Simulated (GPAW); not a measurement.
A run of GPAW 26.7.0 is set up as follows.

run.py

```python
from ase import Atoms
from ase.calculators.mixing import SumCalculator
from ase.filters import FrechetCellFilter
from ase.io import write
from ase.optimize import BFGS
from dftd3.ase import DFTD3
from gpaw import GPAW, PW, setup_paths

setup_paths.insert(0, '.')

atoms = Atoms(['Si', 'Se'],
              cell=[[3.5951980377, 0.0, 0.0],
                    [-1.7975990189, 3.1135328323, 0.0],
                    [0.0, 0.0, 3.59873]],
              scaled_positions=[[0.66667, 0.33333, 0.5],
                                [0.0000033333, -0.0000033333, 0.0]],
              pbc=True)

calc = GPAW(mode=PW(600),
            xc='BLYP',
            kpts={'size': (7, 7, 6), 'gamma': True},
            occupations={'name': 'fermi-dirac', 'width': 0.05},
            nbands=13,
            convergence={'density': 1e-05, 'forces': 0.0001},
            eigensolver='davidson',
            maxiter=150,
            txt='gpaw.txt')
atoms.calc = SumCalculator([calc, DFTD3(method='blyp', damping='d3zero')])
opt = BFGS(FrechetCellFilter(atoms), trajectory='relax.traj', logfile='-')
done = opt.run(fmax=0.02, steps=60)
calc.write('gs.gpw')
write('result.traj', atoms)
print('Converged:', done)
print('Cell:', atoms.cell.cellpar().round(4))
print('Volume:', round(atoms.get_volume(), 4))
print(atoms.get_scaled_positions().round(5))
```

Potentials or basis: PAW data sets generated in the run's folder for this functional, pw.

Run with:

```sh
$ gpaw-setup -f BLYP Se Si
$ OMP_NUM_THREADS=1 python run.py
```

**Question.** What does it give for the band gap on the k mesh?

**Answer.** None (metal or under the smearing width).

**Question.** Estimate the relaxed cell.

**Answer.** a = 3.801 Å, b = 3.801 Å, c = 3.671 Å, α = 90.00°, β = 90.00°, γ = 120.00°.

**Question.** Estimate the space group after relaxing (to 0.05 Å).

**Answer.** P-6m2 (No. 187).

**Question.** Estimate the relaxed volume.

**Answer.** 22.97 Å³/atom.

Final structure:
```cif
data_structure
_symmetry_space_group_name_H-M 'P 1'
_symmetry_Int_Tables_number 1
_cell_length_a 3.8010
_cell_length_b 3.8010
_cell_length_c 3.6715
_cell_angle_alpha 90.000
_cell_angle_beta 90.000
_cell_angle_gamma 120.000
_cell_volume 45.94
loop_
_atom_site_label
_atom_site_type_symbol
_atom_site_fract_x
_atom_site_fract_y
_atom_site_fract_z
_atom_site_occupancy
Si1 Si 0.66667 0.33333 0.50000 1
Se1 Se 0.00000 0.00000 0.00000 1
```

Caveat: the real-space grid changes only in steps as the cell moves; pairwise dispersion overbinds metals, which lowers pressure and volume.

Cost: the BLYP+D3 cell relaxation behind this (2 atoms in its input) took 85 s on one thread of AMD EPYC 9R45 (Zen 5). The host was shared with other jobs, which can slow a run.
